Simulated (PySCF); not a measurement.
# [Ac(H2O)7]3+: other spin states and a change of charge

Aim: at the relaxed geometry of [Ac(H2O)7]3+, try other spin states and a change of charge. It is a constructed species; whether it can be made isn't addressed.

Method: BP86, Ac Stuttgart RSC 1997 with ECP60, O def2-SVP, H def2-SVP; scalar-relativistic core potentials, no spin–orbit coupling; program: PySCF 2.14.0.

1 further run of the same task is left out (for a known fault of the program).

## (1) The system as given

22 atoms, charge 3, spin multiplicity 1.

Bond lengths: Ac1–O2 2.623 Å, Ac1–O5 2.623 Å, Ac1–O8 2.659 Å, Ac1–O11 2.644 Å, Ac1–O14 2.653 Å, Ac1–O17 2.653 Å, Ac1–O20 2.644 Å, O2–H3 0.987 Å, O2–H4 0.987 Å, O5–H6 0.987 Å, O5–H7 0.987 Å, O8–H9 0.984 Å, O8–H10 0.984 Å, O11–H12 0.984 Å, O11–H13 0.984 Å, O14–H15 0.984 Å, O14–H16 0.984 Å, O17–H18 0.984 Å and more. Angles: O2–Ac1–O5 179.9°, O2–Ac1–O8 90.0°, O2–Ac1–O11 90.0°, O2–Ac1–O14 90.0°, O2–Ac1–O17 90.0°, O2–Ac1–O20 90.0°, O5–Ac1–O8 90.0°, O5–Ac1–O11 90.0°, O5–Ac1–O14 90.0°, O5–Ac1–O17 90.0°, O5–Ac1–O20 90.0°, O8–Ac1–O11 72.0°, O8–Ac1–O14 143.9°, O8–Ac1–O17 143.9°, O8–Ac1–O20 72.0°, O11–Ac1–O14 71.9°, O11–Ac1–O17 144.0°, O11–Ac1–O20 144.1° and more.

Coordinates:

```xyz
22
charge 3, multiplicity 1
Ac    0.0000    0.0000    0.0000
O    -0.0014    0.0000    2.6229
H     0.7683    0.0000    3.2403
H    -0.7722    0.0000    3.2389
O    -0.0014    0.0000   -2.6229
H     0.7683    0.0000   -3.2403
H    -0.7722    0.0000   -3.2389
O     2.6589    0.0000    0.0000
H     3.2747    0.0000    0.7680
H     3.2747    0.0000   -0.7680
O     0.8154    2.5155    0.0000
H     0.9902    3.1014    0.7715
H     0.9902    3.1014   -0.7715
O    -2.1448    1.5622    0.0000
H    -2.6250    1.9449    0.7694
H    -2.6250    1.9449   -0.7694
O    -2.1448   -1.5622    0.0000
H    -2.6250   -1.9449    0.7694
H    -2.6250   -1.9449   -0.7694
O     0.8154   -2.5155    0.0000
H     0.9902   -3.1014    0.7715
H     0.9902   -3.1014   -0.7715
```

Formal oxidation states: Ac +3. An earlier session relaxed this geometry at BP86, Ac Stuttgart RSC 1997 with ECP60, O def2-SVP, H def2-SVP (singlet, point group C2v). Its vibrations showed it to be a saddle point, relaxed within its symmetry.

Its energy there is -909.658458 Eh.

## (2) Multiplicity 3 at the relaxed geometry

Input file run.py (the lines that set the calculation):

```python
mol = gto.M(atom='''
Ac     0.00001     0.00000     0.00000
O     -0.00138     0.00000     2.62289
H      0.76835     0.00000     3.24026
H     -0.77220     0.00000     3.23888
O     -0.00138     0.00000    -2.62289
H      0.76835     0.00000    -3.24026
H     -0.77220     0.00000    -3.23888
O      2.65895     0.00000     0.00000
H      3.27474     0.00000     0.76801
H      3.27474     0.00000    -0.76801
O      0.81537     2.51554     0.00000
H      0.99021     3.10135     0.77152
H      0.99021     3.10135    -0.77152
O     -2.14485     1.56223     0.00000
H     -2.62496     1.94492     0.76945
H     -2.62496     1.94492    -0.76945
O     -2.14485    -1.56223     0.00000
H     -2.62496    -1.94492     0.76945
H     -2.62496    -1.94492    -0.76945
O      0.81537    -2.51554     0.00000
H      0.99021    -3.10135     0.77152
H      0.99021    -3.10135    -0.77152''',
    basis={'Ac': 'Stuttgart RSC 1997', 'O': 'def2-SVP', 'H': 'def2-SVP'},
    ecp={'Ac': 'Stuttgart RSC 1997'},
    charge=3, spin=2)
mf = dft.UKS(mol, xc='B88,P86')
mf.grids.atom_grid = (50, 194)  # f atoms: unpruned, at least (60, 302)
mf = mf.density_fit()  # fitting sets: Ac AutoAux, O def2-universal-JKFIT, H def2-universal-JKFIT
mf.conv_tol = 1e-08; mf.max_cycle = 55
mf.kernel(dm0)  # dm0: free metal ions and neutral atoms
```

Command:

```bash
$ OMP_NUM_THREADS=4 python run.py
```

Standard output:

```text
init E= -908.524745628088
cycle= 1 E= -908.175554272708  delta_E= 0.349  |g|=  1.6  |ddm|= 4.53
cycle= 2 E= -906.51058304653  delta_E= 1.66  |g|= 2.56  |ddm|= 5.78
cycle= 3 E= -909.217753984181  delta_E= -2.71  |g|= 0.634  |ddm|= 3.53
cycle= 4 E= -909.214736136531  delta_E= 0.00302  |g|= 0.572  |ddm|= 2.03
cycle= 5 E= -909.32919461463  delta_E= -0.114  |g|= 0.405  |ddm|=    1
cycle= 6 E= -909.223348764216  delta_E= 0.106  |g|= 0.545  |ddm|= 0.905
cycle= 7 E= -909.373150852844  delta_E= -0.15  |g|= 0.283  |ddm|= 0.705
cycle= 8 E= -909.367653470937  delta_E= 0.0055  |g|= 0.273  |ddm|= 0.533
cycle= 9 E= -909.4072842009  delta_E= -0.0396  |g|= 0.127  |ddm|= 0.506
cycle= 10 E= -909.285467470501  delta_E= 0.122  |g|= 0.391  |ddm|= 0.925
cycle= 11 E= -909.412171723585  delta_E= -0.127  |g|= 0.099  |ddm|= 0.925
cycle= 12 E= -909.41298491143  delta_E= -0.000813  |g|= 0.0901  |ddm|= 0.0362
cycle= 13 E= -909.285855452558  delta_E= 0.127  |g|= 0.39  |ddm|= 0.925
cycle= 14 E= -909.286172133656  delta_E= -0.000317  |g|= 0.39  |ddm|= 0.0134
cycle= 15 E= -909.415095097559  delta_E= -0.129  |g|= 0.0671  |ddm|= 0.924
cycle= 16 E= -909.276530530833  delta_E= 0.139  |g|= 0.414  |ddm|= 0.925
cycle= 17 E= -909.275688482692  delta_E= 0.000842  |g|= 0.415  |ddm|= 0.0779
cycle= 18 E= -909.278122335307  delta_E= -0.00243  |g|= 0.411  |ddm|= 0.0538
cycle= 19 E= -909.285405507179  delta_E= -0.00728  |g|= 0.392  |ddm|= 0.0323
cycle= 20 E= -909.288584621038  delta_E= -0.00318  |g|= 0.384  |ddm|= 0.0262
cycle= 21 E= -909.288620092697  delta_E= -3.55e-05  |g|= 0.384  |ddm|= 0.00436
...
cycle= 35 E= -909.393848974139  delta_E= 0.0108  |g|= 0.201  |ddm|= 0.0915
cycle= 36 E= -909.379381475631  delta_E= 0.0145  |g|= 0.248  |ddm|= 0.0925
cycle= 37 E= -909.359679792877  delta_E= 0.0197  |g|=  0.3  |ddm|= 0.0977
cycle= 38 E= -909.34070182023  delta_E= 0.019  |g|= 0.338  |ddm|= 0.0889
cycle= 39 E= -909.32416520045  delta_E= 0.0165  |g|= 0.366  |ddm|= 0.0775
cycle= 40 E= -909.31150016367  delta_E= 0.0127  |g|= 0.383  |ddm|= 0.0646
cycle= 41 E= -909.300675488541  delta_E= 0.0108  |g|= 0.398  |ddm|= 0.0561
cycle= 42 E= -909.289528316703  delta_E= 0.0111  |g|= 0.415  |ddm|= 0.0528
cycle= 43 E= -909.279522044625  delta_E= 0.01  |g|= 0.43  |ddm|= 0.0488
cycle= 44 E= -909.284364675807  delta_E= -0.00484  |g|= 0.411  |ddm|= 0.0321
cycle= 45 E= -909.286341563288  delta_E= -0.00198  |g|= 0.403  |ddm|= 0.0211
cycle= 46 E= -909.306535722626  delta_E= -0.0202  |g|= 0.347  |ddm|= 0.0594
cycle= 47 E= -909.346954573908  delta_E= -0.0404  |g|= 0.233  |ddm|= 0.157
cycle= 48 E= -909.402453289629  delta_E= -0.0555  |g|= 0.0492  |ddm|= 0.358
cycle= 49 E= -909.400225933186  delta_E= 0.00223  |g|= 0.202  |ddm|= 0.354
cycle= 50 E= -909.396295347032  delta_E= 0.00393  |g|= 0.222  |ddm|= 0.178
cycle= 51 E= -909.381959720487  delta_E= 0.0143  |g|= 0.283  |ddm|= 0.124
cycle= 52 E= -909.382047784066  delta_E= -8.81e-05  |g|= 0.279  |ddm|= 0.067
cycle= 53 E= -909.394021123756  delta_E= -0.012  |g|= 0.225  |ddm|= 0.0562
cycle= 54 E= -909.405308599316  delta_E= -0.0113  |g|= 0.159  |ddm|= 0.0593
cycle= 55 E= -909.411364411362  delta_E= -0.00606  |g|= 0.112  |ddm|= 0.0451
SCF not converged.
```

It took 5.7 min on 4 threads of Arm Neoverse V1, shared host.

The SCF didn't converge.

## (3) One electron removed, multiplicity 2

run.py (the lines that set the calculation): that of step 2 with these lines changed.

```diff
@@ -25,3 +25,3 @@
     ecp={'Ac': 'Stuttgart RSC 1997'},
-    charge=3, spin=2)
+    charge=4, spin=1)
 mf = dft.UKS(mol, xc='B88,P86')
@@ -30,2 +30,2 @@
 mf.conv_tol = 1e-08; mf.max_cycle = 55
-mf.kernel(dm0)  # dm0: free metal ions and neutral atoms
+mf.kernel(dm0)  # dm0: the density of the relaxed state
```

Command:

```bash
$ OMP_NUM_THREADS=4 python run.py
```

Standard output:

```text
init E= -909.660094345315
  HOMO = -0.688553832022  LUMO = -0.6846343535  gap/eV = 0.10665
cycle= 1 E= -908.847667199659  delta_E= 0.812  |g|= 0.258  |ddm|= 0.671
cycle= 2 E= -908.547992461704  delta_E=  0.3  |g|= 0.799  |ddm|= 1.06
  HOMO = -0.884510595549  LUMO = -0.875466194624  gap/eV = 0.24611
cycle= 3 E= -908.85087150744  delta_E= -0.303  |g|= 0.258  |ddm|= 0.987
  HOMO = -0.878384775276  LUMO = -0.870131472092  gap/eV = 0.22458
cycle= 4 E= -908.87006844208  delta_E= -0.0192  |g|= 0.115  |ddm|= 0.214
  HOMO = -0.881301316646  LUMO = -0.868682021713  gap/eV = 0.34339
cycle= 5 E= -908.828218213297  delta_E= 0.0419  |g|= 0.267  |ddm|= 0.477
  HOMO = -0.879068431887  LUMO = -0.87065862343  gap/eV = 0.22884
cycle= 6 E= -908.855541018621  delta_E= -0.0273  |g|= 0.179  |ddm|= 0.574
  HOMO = -0.874412988683  LUMO = -0.872793958261  gap/eV = 0.04406
cycle= 7 E= -908.876906747794  delta_E= -0.0214  |g|= 0.0314  |ddm|= 0.268
  HOMO = -0.870013210094  LUMO = -0.868877704402  gap/eV = 0.03090
cycle= 8 E= -908.719089961617  delta_E= 0.158  |g|= 0.43  |ddm|= 0.925
  HOMO = -0.873764620228  LUMO = -0.871669655876  gap/eV = 0.05701
cycle= 9 E= -908.72404812159  delta_E= -0.00496  |g|= 0.419  |ddm|= 0.0162
  HOMO = -0.873272587336  LUMO = -0.871204939074  gap/eV = 0.05626
cycle= 10 E= -908.723154278817  delta_E= 0.000894  |g|= 0.421  |ddm|= 0.00324
  HOMO = -0.87175350447  LUMO = -0.870166164469  gap/eV = 0.04319
cycle= 11 E= -908.721286098044  delta_E= 0.00187  |g|= 0.425  |ddm|= 0.00848
...
converged SCF energy = -908.868171653334  <S^2> = 24.750488  2S+1 = 10.000098
init E= -908.868171653334
  HOMO = -0.855805936753  LUMO = -0.833595103835  gap/eV = 0.60439
cycle= 1 E= -908.874110939955  delta_E= -0.00594  |g|= 0.0845  |ddm|=  0.5
  HOMO = -0.845454736988  LUMO = -0.787149801391  gap/eV = 1.58656
cycle= 2 E= -908.870519722774  delta_E= 0.00359  |g|= 0.139  |ddm|= 0.142
  HOMO = -0.865876314938  LUMO = -0.77741571243  gap/eV = 2.40714
cycle= 3 E= -908.877189769925  delta_E= -0.00667  |g|= 0.0214  |ddm|= 0.0655
  HOMO = -0.867994394845  LUMO = -0.775540131654  gap/eV = 2.51581
cycle= 4 E= -908.877386709113  delta_E= -0.000197  |g|= 0.00416  |ddm|= 0.015
  HOMO = -0.868649551604  LUMO = -0.775769199011  gap/eV = 2.52740
cycle= 5 E= -908.877394066508  delta_E= -7.36e-06  |g|= 0.00163  |ddm|= 0.00472
  HOMO = -0.868556635093  LUMO = -0.775754039634  gap/eV = 2.52529
cycle= 6 E= -908.877394778999  delta_E= -7.12e-07  |g|= 0.00113  |ddm|= 0.00177
  HOMO = -0.868450303426  LUMO = -0.775709252371  gap/eV = 2.52361
cycle= 7 E= -908.877395248499  delta_E= -4.69e-07  |g|= 0.000216  |ddm|= 0.000713
  HOMO = -0.868434355451  LUMO = -0.775722275258  gap/eV = 2.52282
cycle= 8 E= -908.877395267437  delta_E= -1.89e-08  |g|= 0.000167  |ddm|= 0.000326
  HOMO = -0.868434933679  LUMO = -0.775726101545  gap/eV = 2.52274
cycle= 9 E= -908.8773952749  delta_E= -7.46e-09  |g|= 9.63e-05  |ddm|= 0.000168
Extra cycle  E= -908.717229997182  delta_E= 0.16  |g|= 0.435  |ddm|= 0.924
SCF not converged.
```

Wall time 3.6 min (4 threads of Arm Neoverse V1, shared host).

The SCF didn't converge.

## (4) One electron added, multiplicity 2

run.py (the lines that set the calculation): that of step 3 with these lines changed.

```diff
@@ -25,3 +25,3 @@
     ecp={'Ac': 'Stuttgart RSC 1997'},
-    charge=4, spin=1)
+    charge=2, spin=1)
 mf = dft.UKS(mol, xc='B88,P86')
```

Command:

```bash
$ OMP_NUM_THREADS=4 python run.py
```

Standard output:

```text
init E= -909.660027580321
  HOMO = -0.468012046011  LUMO = -0.466204171628  gap/eV = 0.04919
cycle= 1 E= -910.002465129837  delta_E= -0.342  |g|= 0.204  |ddm|= 0.734
  HOMO = -0.279157345682  LUMO = -0.275226948114  gap/eV = 0.10695
cycle= 2 E= -909.972988813188  delta_E= 0.0295  |g|= 0.331  |ddm|= 1.85
  HOMO = -0.303373133411  LUMO = -0.296284235302  gap/eV = 0.19290
cycle= 3 E= -910.034460494104  delta_E= -0.0615  |g|= 0.0935  |ddm|= 0.683
  HOMO = -0.311732384662  LUMO = -0.303104926174  gap/eV = 0.23477
cycle= 4 E= -910.03936837704  delta_E= -0.00491  |g|= 0.0576  |ddm|= 0.31
  HOMO = -0.319048275312  LUMO = -0.309300420652  gap/eV = 0.26525
cycle= 5 E= -910.04115137796  delta_E= -0.00178  |g|= 0.0179  |ddm|= 0.201
  HOMO = -0.322390941911  LUMO = -0.31202966121  gap/eV = 0.28194
cycle= 6 E= -910.041361456512  delta_E= -0.00021  |g|= 0.0031  |ddm|= 0.104
  HOMO = -0.322628017492  LUMO = -0.312224414086  gap/eV = 0.28310
cycle= 7 E= -910.041363776434  delta_E= -2.32e-06  |g|= 0.00257  |ddm|= 0.0119
  HOMO = -0.322705645437  LUMO = -0.312291115825  gap/eV = 0.28339
cycle= 8 E= -910.041366406877  delta_E= -2.63e-06  |g|= 0.000217  |ddm|= 0.00545
  HOMO = -0.322721874051  LUMO = -0.312304374925  gap/eV = 0.28347
cycle= 9 E= -910.041366426848  delta_E= -2e-08  |g|= 7.58e-05  |ddm|= 0.00119
  HOMO = -0.322722603552  LUMO = -0.312304577833  gap/eV = 0.28349
cycle= 10 E= -910.041366427569  delta_E= -7.21e-10  |g|= 6.73e-05  |ddm|= 0.000208
  HOMO = -0.322722839919  LUMO = -0.312304665744  gap/eV = 0.28349
Extra cycle  E= -910.041366422481  delta_E= 5.09e-09  |g|= 0.000135  |ddm|= 0.000193
converged SCF energy = -910.041366422481  <S^2> = 0.75039191  2S+1 = 2.0003919
```

Run time: 25 s. Hardware: 4 threads of Arm Neoverse V1, shared host.

Read off: E = -910.041366 Eh (-10.419 eV from the relaxed state), HOMO -8.78 eV, LUMO -8.73 eV (over both spins), ⟨S²⟩ = 0.750, Mulliken charge on Ac1 +0.36 e. 

## (5) Results

| state | energy from the relaxed state (eV) | ⟨S²⟩ | time |
| --- | --- | --- | --- |
| charge +3, singlet, vacuum (relaxed) | 0 | 0.00 |  |
| charge +2, doublet, vacuum | -10.42 | 0.75 | 25 s |

An electron taken off or put on is at rest in vacuum. 

Adding an electron vertically releases 10.42 eV (doublet). The bases are small and lack diffuse functions. Spin–orbit coupling is left out.
